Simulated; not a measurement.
**As2 (triplet): trial inputs and their diagnosis**

2 inputs are run for As2 (triplet) as typed; the log has to tell whether the result can be used and what must change.

Computed with an electronic-structure code, Gaussian basis. Level: the settings change from run to run.

16 further runs of the same task are left out: 4 that didn't finish, 12 set aside as unsound or not needed. Runs told in other sessions of the task aren't counted.

## 1. The geometry

The geometry is a PBE0/def2-TZVP stationary point (not a proven minimum). No spin-orbit coupling is included. The filled d shell of As may be among the frozen orbitals whatever the setting's name suggests.

2 atoms, charge 0, spin multiplicity 3.

Atoms are counted from 1 here; the program's logs count them from 0.

Bond lengths: As1–As2 2.276 Å.

## 2. Attempt 1

in.yaml

```yaml
crystal:
  periodic: [false, false, false]
  atoms:
    - {symbol: As, position_ang: [0.000000, 0.000000, 0.000000]}
    - {symbol: As, position_ang: [0.000000, 0.000000, 2.275600]}
basis:
  gaussian: {orbitals: cc-pVDZ}
magnetization: {spin_polarized: false, initial_magnetization: 2}
correlation: {method: fic_mrcisd_q, electrons: outside_noble_gas, active_space: {window: {electrons: 4, orbitals: 4}, places: [1, 2]}}
```

Run with:

```
> dft run in.yaml --threads 1 --pin off --events-out ev --progress --plain --max-ram 2393MiB
```

The program printed:

```text
Error: invalid value for `correlation.active_space`: name one of window, places and ras
```

Run time: 0.03 s. Hardware: 1 thread of Arm Neoverse V2, shared host.

**Diagnosis.** The run was refused. The active space is defined twice. Cure: keep one definition.

## 3. Attempt 2

in.yaml

```yaml
crystal:
  periodic: [false, false, false]
  atoms:
    - {symbol: As, position_ang: [0.000000, 0.000000, 0.000000]}
    - {symbol: As, position_ang: [0.000000, 0.000000, 2.275600]}
basis:
  gaussian: {orbitals: STO-3G}
magnetization: {spin_polarized: true, initial_magnetization: 3}
hamiltonian: {pseudopotentials: {relativity: scalar}}
correlation: {method: mp2, electrons: outside_noble_gas}
```

The command is unchanged.

The program printed:

```text
Error: a molecule whose nuclei and cores have a total charge of 66 cannot have a net charge of 0 together with 3 unpaired electrons
```

It took 0.03 s on 1 thread of Arm Neoverse V2, shared host.

Diagnosis: The run was refused. The number of unpaired electrons doesn't fit the electron count. To mend it, make charge and initial_magnetization agree.

## 4. Summary

| attempt | level | ended | cause | time |
| --- | --- | --- | --- | --- |
| 1 | MRCISD+Q(4,4)/cc-pVDZ | refused | the active space is defined twice | 0.03 s |
| 2 | MP2 on UHF/STO-3G | refused | the number of unpaired electrons doesn't fit the electron count | 0.03 s |

2 refused.
